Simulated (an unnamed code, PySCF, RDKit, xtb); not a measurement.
# B2SiHCl+: from the formula to a structure, part 2 of 2

Task: start from the formula B2SiHCl+ (charge +1, odd number of electrons), draw up candidate structures, narrow them down in stages, and characterise the one that lies lowest at 298.15 K.

xtb, the unnamed code and PySCF; isolated molecules. Earlier steps stand in the parts before.

### 11 c457 at MP2/def2-TZVPP

The input, input.yaml:

```yaml
crystal:
  periodic: [false, false, false]
  atoms:
    - {symbol: B, position_ang: [0.137183, 0.230720, 1.045906]}
    - {symbol: B, position_ang: [0.628942, 0.486233, -0.454121]}
    - {symbol: Cl, position_ang: [-0.337955, -0.096792, 2.576743]}
    - {symbol: Si, position_ang: [1.580743, -0.612673, -1.747909]}
    - {symbol: H, position_ang: [0.412697, 1.558202, -0.990898]}
basis:
  gaussian: {orbitals: def2-TZVPP}
total_charge: 1
magnetization: {spin_polarized: true, initial_magnetization: 1}
correlation: {method: mp2, frozen_orbitals: {Cl: 5, Si: 5, H: 0, B: 1}}
```

Launch:

```bash
$ dft run input.yaml --threads 1 --pin off --max-ram 2610MiB --events-out events.jsonl --progress --plain --runs-dir runs
```

The program printed (excerpt; [...] marks lines left out):

```text
Warning: RAYON_NUM_THREADS=1 ignored (pool sized by the plan → 1); use --threads N
Functional definition: HF
  name "HF"
[...]
963 factors; integrals over basis functions are off by at most 9.6e-4 eV
[...]
mean field -21716.92741499 eV, -798.0823622389 hartree, gradient 3.0e-6 eV, S^2 0.896752; 11 other end points of the search recorded, 0 dependent functions left out
12 core orbitals not correlated: weight in the atoms' cores, before any rotation towards them, 1.000 or more for the frozen orbitals, at most 0.000 for the correlated occupied ones
reference -21716.92741499 eV, -798.0823622389 hartree; 9, 8 occupied and 139, 140 virtual orbitals, 963 factors
second order -11.43986878 eV of doubles, -0.00000000 eV of singles
Total energy: -21728.36728377 eV, -798.5027696622 hartree
```

Run time: 17 s. Hardware: 1 thread of Intel Xeon 6975P-C (Granite Rapids), shared host.

### 12 c432a at CCSD(T)/def2-SVP

The input, input.yaml:

```yaml
crystal:
  periodic: [false, false, false]
  atoms:
    - {symbol: B, position_ang: [0.000000, 0.000000, -1.618015]}
    - {symbol: B, position_ang: [0.000000, 0.000000, -0.047444]}
    - {symbol: Cl, position_ang: [0.000000, 0.000000, -3.252885]}
    - {symbol: Si, position_ang: [0.000000, 0.000000, 1.721380]}
    - {symbol: H, position_ang: [0.000000, 0.000000, 3.196965]}
basis:
  gaussian: {orbitals: def2-SVP}
total_charge: 1
magnetization: {spin_polarized: true, initial_magnetization: 1}
correlation: {method: ccsd_t, frozen_orbitals: {Cl: 5, Si: 5, H: 0, B: 1}}
scf: {omitted_lower_state_checks: [cluster_reference]}
```

Launch:

```bash
$ dft run input.yaml --threads 1 --pin off --max-ram 2610MiB --events-out events.jsonl --progress --plain --runs-dir runs
```

The program printed (excerpt; [...] marks lines left out):

```text
Warning: RAYON_NUM_THREADS=1 ignored (pool sized by the plan → 1); use --threads N
[... 2 set-up lines as earlier in the session ...]
[...]
667 factors; integrals over basis functions are off by at most 1.2e-3 eV
[...]
mean field -21707.28431898 eV, -797.7279849968 hartree, gradient 7.5e-6 eV, S^2 1.259653; 11 other end points of the search recorded, 0 dependent functions left out
12 core orbitals not correlated: weight in the atoms' cores, before any rotation towards them, 1.000 or more for the frozen orbitals, at most 0.000 for the correlated occupied ones
reference -21707.28431898 eV, -797.7279849968 hartree; 9, 8 occupied and 48, 49 virtual orbitals, 667 factors
second order -8.86329134 eV of doubles, -0.00000000 eV of singles
cycle   1  -9.63271311 eV  change   -7.7e-1 eV  update   1.1e-1
[...]
cycle  16  -10.35555927 eV  change    8.9e-6 eV  update   7.2e-6
perturbative correction -0.49570182 eV, -0.0182167060 hartree
Total energy: -21718.13558007 eV, -798.1267614867 hartree
Checks for a lower state left out: cluster_reference
```

Wall time 5.7 s (1 thread of Intel Xeon 6975P-C (Granite Rapids), shared host).

The reference is strongly spin-contaminated for c432a (⟨S²⟩ 1.26), c432a (⟨S²⟩ 1.28), so the correlated energies there are unreliable.

### 13 Free energies and the winner

Energies in kcal/mol from c457; G adds the thermal terms to the CCSD(T)/def2-SVP energy. The columns left of the relaxed level are at the tight-binding geometries.

```tsv
label	SMILES	spin	GFN2-xTB	HF/STO-3G	r2SCAN-D4/def2-SVP	PBE0-D3(BJ)/def2-SVP	HF/def2-SVP	MP2/def2-SVP	CCSD(T)/def2-SVP	G	share at equilibrium	T1
c457	[Si][BH][B][Cl] ‡	doublet	0.0	0.0	0.0	0.0	0.0	0.0	0.0	0.0	100.0 %	0.041
c432a	[SiH+]=B[B]Cl	doublet	-3.4	42.9	19.4	23.2	26.7	30.2	25.1	26.4	< 0.1 %	0.068
```

‡ marks the bonded skeleton alone, with all bonds drawn single: no Lewis structure was assigned that passes a check against the bond lengths.

Lowest found: c457, `[Si][BH][B][Cl]` ‡, a doublet of point group Cs. Bond lengths: B1–B2 1.599 Å, B1–Cl3 1.636 Å, B2–Si4 1.946 Å, B2–H5 1.218 Å. Angles: B1–B2–Si4 133.1°, B2–B1–Cl3 177.5°, B1–B2–H5 120.0°, Si4–B2–H5 106.9°.

```xyz
5

B     0.1372    0.2307    1.0459
B     0.6289    0.4862   -0.4541
Cl   -0.3380   -0.0968    2.5767
Si    1.5807   -0.6127   -1.7479
H     0.4127    1.5582   -0.9909
```

‡ marks the bonded skeleton alone, with all bonds drawn single: no Lewis structure was assigned that passes a check against the bond lengths.

### 14 Density, orbitals and dipole (PBE0/def2-TZVPD)

The input, input.yaml:

```yaml
basis:
  gaussian: {orbitals: def2-TZVPD}
crystal:
  periodic: [false, false, false]
  atoms:
    - {symbol: B, position_ang: [0.137183, 0.230720, 1.045906]}
    - {symbol: B, position_ang: [0.628942, 0.486233, -0.454121]}
    - {symbol: Cl, position_ang: [-0.337955, -0.096792, 2.576743]}
    - {symbol: Si, position_ang: [1.580743, -0.612673, -1.747909]}
    - {symbol: H, position_ang: [0.412697, 1.558202, -0.990898]}
total_charge: 1
magnetization: {spin_polarized: true, initial_magnetization: 1}
hamiltonian: {xc: pbe0}
output: {forces: true, orbitals: {seedname: orbitals}}
```

Launch:

```bash
$ dft run input.yaml --threads 1 --pin off --max-ram 2610MiB --events-out events.jsonl --progress --plain --runs-dir runs
```

The program printed (excerpt; [...] marks lines left out):

```text
Warning: RAYON_NUM_THREADS=1 ignored (pool sized by the plan → 1); use --threads N
[... 2 set-up lines as earlier in the session ...]
[...]
985 factors; their error is unknown
[...]
mean field -21750.38491512 eV, -799.3119026901 hartree, gradient 2.6e-5 eV, S^2 0.753638; 5 other end points of the search recorded, 0 dependent functions left out
[...]
reference -21750.38495353 eV, -799.3119041019 hartree; 21, 20 occupied and 151, 152 virtual orbitals, 985 factors
Total energy: -21750.38495353 eV, -799.3119041019 hartree
Atom 0 at     0.137183     0.230720     1.045906 Å, force     0.010586    -0.037769     0.011555 eV/Å
Atom 1 at     0.628942     0.486233    -0.454121 Å, force    -0.100869     0.134888     0.118328 eV/Å
Atom 2 at    -0.337955    -0.096792     2.576743 Å, force     0.104185     0.067957    -0.331821 eV/Å
Atom 3 at     1.580743    -0.612673    -1.747909 Å, force    -0.064586     0.062751     0.099756 eV/Å
Atom 4 at     0.412697     1.558202    -0.990898 Å, force     0.050684    -0.227827     0.102182 eV/Å
Dipole moment:     0.211578    -0.081705    -0.451819 e Å
```

It took 24 s on 1 thread of Intel Xeon 6975P-C (Granite Rapids), shared host; peak memory 0.56 GiB.

### 15 Frequencies after a tight-binding relaxation (GFN2-xTB)

The input, start.xyz:

```xyz
5
c457
B      0.137183     0.230720     1.045906
B      0.628942     0.486233    -0.454121
Cl    -0.337955    -0.096792     2.576743
Si     1.580743    -0.612673    -1.747909
H      0.412697     1.558202    -0.990898
```

Launch:

```bash
$ xtb start.xyz --gfn 2 --ohess tight --chrg 1 --uhf 1
```

The program printed (excerpt; [...] marks lines left out):

```text
* xtb version 6.7.1
[...]
          :  # basis functions                  29          :
[...]
          :  # electrons                        17          :
[...]
          :  Hamiltonian                  GFN2-xTB          :
[...]
          :  net charge                          1          :
          :  unpaired electrons                  1          :
[...]
   *** convergence criteria satisfied after 19 iterations ***
[...]
   *** GEOMETRY OPTIMIZATION CONVERGED AFTER 6 ITERATIONS ***
[...]
   *** convergence criteria satisfied after 3 iterations ***
[...]
         ::                     SUMMARY                     ::
         :::::::::::::::::::::::::::::::::::::::::::::::::::::
         :: total energy              -8.759741519945 Eh    ::
         :: gradient norm              0.000198819940 Eh/a0 ::
         :: HOMO-LUMO gap              1.694307294644 eV    ::
         ::.................................................::
         :: SCC energy                -8.818224342582 Eh    ::
         :: -> isotropic ES            0.107457629412 Eh    ::
         :: -> anisotropic ES         -0.012908188773 Eh    ::
         :: -> anisotropic XC         -0.022494587503 Eh    ::
         :: -> dispersion             -0.002806157059 Eh    ::
         :: repulsion energy           0.058482822637 Eh    ::
         :: add. restraining           0.000000000000 Eh    ::
         :: total charge               1.000000000000 e     ::
         :::::::::::::::::::::::::::::::::::::::::::::::::::::
[...]
         9        1.0002           -0.5166319             -14.0583 (HOMO)
        10                         -0.4543680             -12.3640 (LUMO)
[...]
     #   Z          covCN         q      C6AA      α(0)
     1   5 B        1.802     0.267    36.112    12.660
     2   5 B        2.852     0.024    21.018     7.655
     3  17 Cl       0.825     0.112    95.810    14.974
     4  14 Si       0.939     0.539   214.989    31.860
     5   1 H        0.937     0.059     2.210     2.325
[...]
          | TOTAL ENERGY               -8.759741519917 Eh   |
          | TOTAL ENTHALPY             -8.737249541600 Eh   |
          | TOTAL FREE ENERGY          -8.772205505697 Eh   |
          | GRADIENT NORM               0.000197696015 Eh/α |
[...]
```

### 16 Electronic excitations (TD-PBE0/def2-SVPD)

The input, geometry.xyz:

```xyz
5
B2ClHSi
B      0.137183     0.230720     1.045906
B      0.628942     0.486233    -0.454121
Cl    -0.337955    -0.096792     2.576743
Si     1.580743    -0.612673    -1.747909
H      0.412697     1.558202    -0.990898
```

The input, run.py:

```python
from pyscf import gto, dft, tdscf

mol = gto.Mole()
mol.atom = 'geometry.xyz'
mol.charge = 1
mol.basis = 'def2-svpd'
mol.spin = 1
mol.max_memory = 1860
mol.verbose = 3
mol.build()

mf = dft.UKS(mol, xc='pbe0')
mf = mf.density_fit(auxbasis='def2-universal-jkfit')
mf.max_cycle = 100
mf.grids.level = 2
mf.kernel()
if not mf.converged:
    mf = mf.newton().run(mf.mo_coeff, mf.mo_occ)

e_tot = mf.e_tot
print('Final energy', e_tot)

td = tdscf.TDA(mf)
td.nstates = 5
td.kernel()
td.analyze()
roots = td.e * 27.211386
osc = td.oscillator_strength()
print('state   eV      nm      f')
for i, (w, f) in enumerate(zip(roots, osc), 1):
    print('%3d %9.4f %8.1f %9.5f' % (i, w, 1239.842 / w, f))
```

Launch:

```bash
$ OMP_NUM_THREADS=1 python run.py
```

The program printed:

```text
WARN: HOMO -0.223903187362184 >= LUMO -0.223903187362184

converged SCF energy = -799.008592178154  <S^2> = 0.75323255  2S+1 = 2.0032299
Final energy -799.0085921781539
Excitation energies (eV)
[1.15171843 1.73009492 2.19111337 2.36510828 2.65528762]

** Excitation energies and oscillator strengths **
state   eV      nm      f
  1    1.1517   1076.5   0.00060
  2    1.7301    716.6   0.00001
  3    2.1911    565.9   0.00001
  4    2.3651    524.2   0.00176
  5    2.6553    466.9   0.07974
```

The roots found:

```tsv
excited state	energy (eV)	strength
1	1.152	0.0006
2	1.730	0.0000
3	2.191	0.0000
4	2.365	0.0018
5	2.655	0.0797
```

### 17 One electron fewer at the same geometry (PBE0/def2-TZVPD)

The input, input.yaml:

```yaml
crystal:
  periodic: [false, false, false]
  atoms:
    - {symbol: B, position_ang: [0.137183, 0.230720, 1.045906]}
    - {symbol: B, position_ang: [0.628942, 0.486233, -0.454121]}
    - {symbol: Cl, position_ang: [-0.337955, -0.096792, 2.576743]}
    - {symbol: Si, position_ang: [1.580743, -0.612673, -1.747909]}
    - {symbol: H, position_ang: [0.412697, 1.558202, -0.990898]}
basis:
  gaussian: {orbitals: def2-TZVPD}
total_charge: 2
hamiltonian: {xc: {name: PBE0}}
```

Launch:

```bash
$ dft run input.yaml --threads 1 --pin off --max-ram 2610MiB --events-out events.jsonl --progress --plain --runs-dir runs
```

The program printed:

```text
Warning: RAYON_NUM_THREADS=1 ignored (pool sized by the plan → 1); use --threads N
[... 2 set-up lines as earlier in the session ...]
  parameter a = 0.25
  parameter kappa = 0.804
  parameter beta = 0.06672455060314922
  exchange = (1 - a)*pbe_x(kappa = kappa, mu = beta*pi^2/3) + a*exact_x
  correlation = pbe_c(beta = beta)
985 factors; their error is unknown
mean field evaluation 1: about -21708.7463 eV, gradient 7.3e1 eV
mean field evaluation 2: about -21476.7951 eV, gradient 2.4e2 eV
mean field evaluation 4: about -21731.8094 eV, gradient 3.7e1 eV
mean field evaluation 8: about -21736.2359 eV, gradient 1.8e-1 eV
mean field evaluation 16: about -21736.2640 eV, gradient 1.4e-4 eV
mean field -21736.26401034 eV, -798.7929690113 hartree, gradient 4.0e-5 eV, S^2 0.000000; 0 other end points of the search recorded, 0 dependent functions left out
reference -21736.26404437 eV, -798.7929702615 hartree; 20, 20 occupied and 152, 152 virtual orbitals, 985 factors
Total energy: -21736.26404437 eV, -798.7929702615 hartree
```

Run time: 3 s. Hardware: 1 thread of Intel Xeon 6975P-C (Granite Rapids), shared host.

Difference from the parent: 14.12 eV. Only this spin of the product was run; a higher spin can lie lower.

### 18 One electron more at the same geometry (PBE0/def2-TZVPD)

input.yaml: that of step 17 with these lines changed.

```diff
@@ -9,4 +9,7 @@
 basis:
-  gaussian: {orbitals: def2-TZVPD}
-total_charge: 2
-hamiltonian: {xc: {name: PBE0}}
+  gaussian:
+    orbitals: def2-TZVPD
+scf:
+  lower_state_search: off
+hamiltonian:
+  xc: pbe0
```

Launch:

```bash
$ dft run input.yaml --threads 1 --pin off --max-ram 2610MiB --events-out events.jsonl --progress --plain --runs-dir runs
```

The program printed (excerpt; [...] marks lines left out):

```text
Warning: RAYON_NUM_THREADS=1 ignored (pool sized by the plan → 1); use --threads N
[... 2 set-up lines as earlier in the session ...]
[...]
985 factors; their error is unknown
[...]
mean field -21757.83341408 eV, -799.5856299782 hartree, gradient 1.7e-6 eV, S^2 0.000000; 0 other end points of the search recorded, 0 dependent functions left out
reference -21757.83345331 eV, -799.5856314201 hartree; 21, 21 occupied and 151, 151 virtual orbitals, 985 factors
Total energy: -21757.83345331 eV, -799.5856314201 hartree
Checks for a lower state left out: stability, starts, cluster_reference, orbital_swaps, neighbouring_geometries, increment
```

Wall time 1.8 s (1 thread of Intel Xeon 6975P-C (Granite Rapids), shared host).

Parent less the species with the added electron: 7.45 eV.

### 19 The quartet at the same geometry (PBE0/def2-TZVPD)

input.yaml: that of step 18 with these lines changed.

```diff
@@ -11,5 +11,7 @@
     orbitals: def2-TZVPD
-scf:
-  lower_state_search: off
+total_charge: 1
+magnetization:
+  spin_polarized: true
+  initial_magnetization: 3
 hamiltonian:
-  xc: pbe0
+  xc: {name: PBE0}
```

Launch:

```bash
$ dft run input.yaml --threads 1 --pin off --max-ram 2610MiB --events-out events.jsonl --progress --plain --runs-dir runs
```

The program printed (excerpt; [...] marks lines left out):

```text
Warning: RAYON_NUM_THREADS=1 ignored (pool sized by the plan → 1); use --threads N
[... 7 set-up lines as earlier in the session ...]
985 factors; their error is unknown
mean field evaluation 1: about -21733.6972 eV, gradient 3.9e1 eV
mean field evaluation 2: about -21611.0362 eV, gradient 1.1e2 eV
mean field evaluation 4: about -21747.6169 eV, gradient 1.3e1 eV
mean field evaluation 8: about -21748.7374 eV, gradient 2.3e-1 eV
mean field evaluation 16: about -21748.7722 eV, gradient 4.4e-4 eV
mean field -21748.77215401 eV, -799.2526348126 hartree, gradient 1.2e-5 eV, S^2 3.754504; 2 other end points of the search recorded, 0 dependent functions left out
reference -21748.77219275 eV, -799.2526362361 hartree; 22, 19 occupied and 150, 153 virtual orbitals, 985 factors
Total energy: -21748.77219275 eV, -799.2526362361 hartree
```

Wall time 12 s (1 thread of Intel Xeon 6975P-C (Granite Rapids), shared host); peak memory 0.58 GiB.

It lies 1.61 eV above the doublet.

### 20 Stability of the SCF solution (PBE0/def2-SVP)

The input, mol.xyz:

```xyz
5
B2ClHSi
B      0.137183     0.230720     1.045906
B      0.628942     0.486233    -0.454121
Cl    -0.337955    -0.096792     2.576743
Si     1.580743    -0.612673    -1.747909
H      0.412697     1.558202    -0.990898
```

The input, input.py:

```python
from pyscf import gto, dft

mol = gto.M(
    atom='mol.xyz',
    basis='def2-svp',
    spin=1,
    charge=1,
    verbose=3,
    max_memory=1860,
)

myscf = dft.UKS(mol)
myscf.xc = 'pbe0'
myscf = myscf.density_fit(auxbasis='def2-universal-jkfit')
myscf.max_cycle = 100
myscf.grids.level = 3
myscf.kernel()
if not myscf.converged:
    myscf = myscf.newton().run(myscf.mo_coeff, myscf.mo_occ)

energy = myscf.e_tot
print('Final energy', energy)
mo_i, mo_e, stable_i, stable_e = myscf.stability(internal=True, external=True, return_status=True)
print('stable: internal', stable_i, 'external', stable_e)
```

Launch:

```bash
$ OMP_NUM_THREADS=1 python input.py
```

The program printed:

```text
WARN: HOMO -0.223400166177345 >= LUMO -0.223400166177345

converged SCF energy = -799.002163046482  <S^2> = 0.75295934  2S+1 = 2.0029572
Final energy -799.0021630464817
<class 'pyscf.df.df_jk.DFUKS'> wavefunction is stable in the internal stability analysis
<class 'pyscf.df.df_jk.DFUKS'> wavefunction is stable in the real -> complex stability analysis
<class 'pyscf.df.df_jk.DFUKS'> wavefunction has an UHF/UKS -> GHF/GKS instability
stable: internal True external False
```

The stability test raises a flag; for an open shell a flag towards a general spinor solution can be the free rotation of the spin.

### 21 Summary of results

What follows sums up all 2 parts.

```
                                                       quantity                                                                               value
                                         lowest structure found                                                      [Si][BH][B][Cl] ‡, doublet, Cs
                                                  next finalist                                   [SiH+]=B[B]Cl, doublet, 26.4 kcal/mol higher in G
                      share at equilibrium, among the finalists                                                                             100.0 %
                                                         funnel  37 starts, 16 minima at GFN2-xTB, 7 screening runs, 2 rescued, 3 relaxed, 2 ranked
harmonic wavenumbers, lowest and highest (PBE0-D3(BJ)/def2-SVP)                                                                    79 and 2562 cm⁻¹
                            rotational constants, same geometry                                                        1.198, 0.04556, 0.04389 cm⁻¹
           HOMO energy (highest over α and β) (PBE0/def2-TZVPD)                                                                           -12.10 eV
            LUMO energy (lowest over α and β) (PBE0/def2-TZVPD)                                                                            -9.23 eV
                          lowest excitation (TD-PBE0/def2-SVPD)                                                                 1.15 eV (f = 0.001)
                   strongest of the states computed, same level                                                                 2.66 eV (f = 0.080)
   vertical ionisation energy (to the singlet ion of charge +2)                                                                            14.12 eV
                 vertical recombination energy (electron added)                                                                             7.45 eV
                                  vertical quartet less doublet                                                                            +1.61 eV
```

**Reading.** `[Si][BH][B][Cl]` ‡ comes out lowest. It came from a random start; the drawn patterns missed it. Among the finalists first place is clear (26.4 kcal/mol); structures outside the list aren't covered. HF/STO-3G, r2SCAN-D4/def2-SVP, PBE0-D3(BJ)/def2-SVP, HF/def2-SVP and MP2/def2-SVP already put its bonding pattern lowest among the structures in one piece; GFN2-xTB favours the doublet [SiH+]=B[B]Cl. A large T1 diagnostic among the finalists warns that one reference determinant may not suffice. It concerns: the finalist [SiH+]=B[B]Cl (doublet). 2 minima inside the window were never screened. The stability test raises a flag; for an open shell a flag towards a general spinor solution can be the free rotation of the spin. The search is not exhaustive (a finite list of starts, one conformer a finalist), so a lower isomer can't be ruled out.

‡ marks the bonded skeleton alone, with all bonds drawn single: no Lewis structure was assigned that passes a check against the bond lengths.
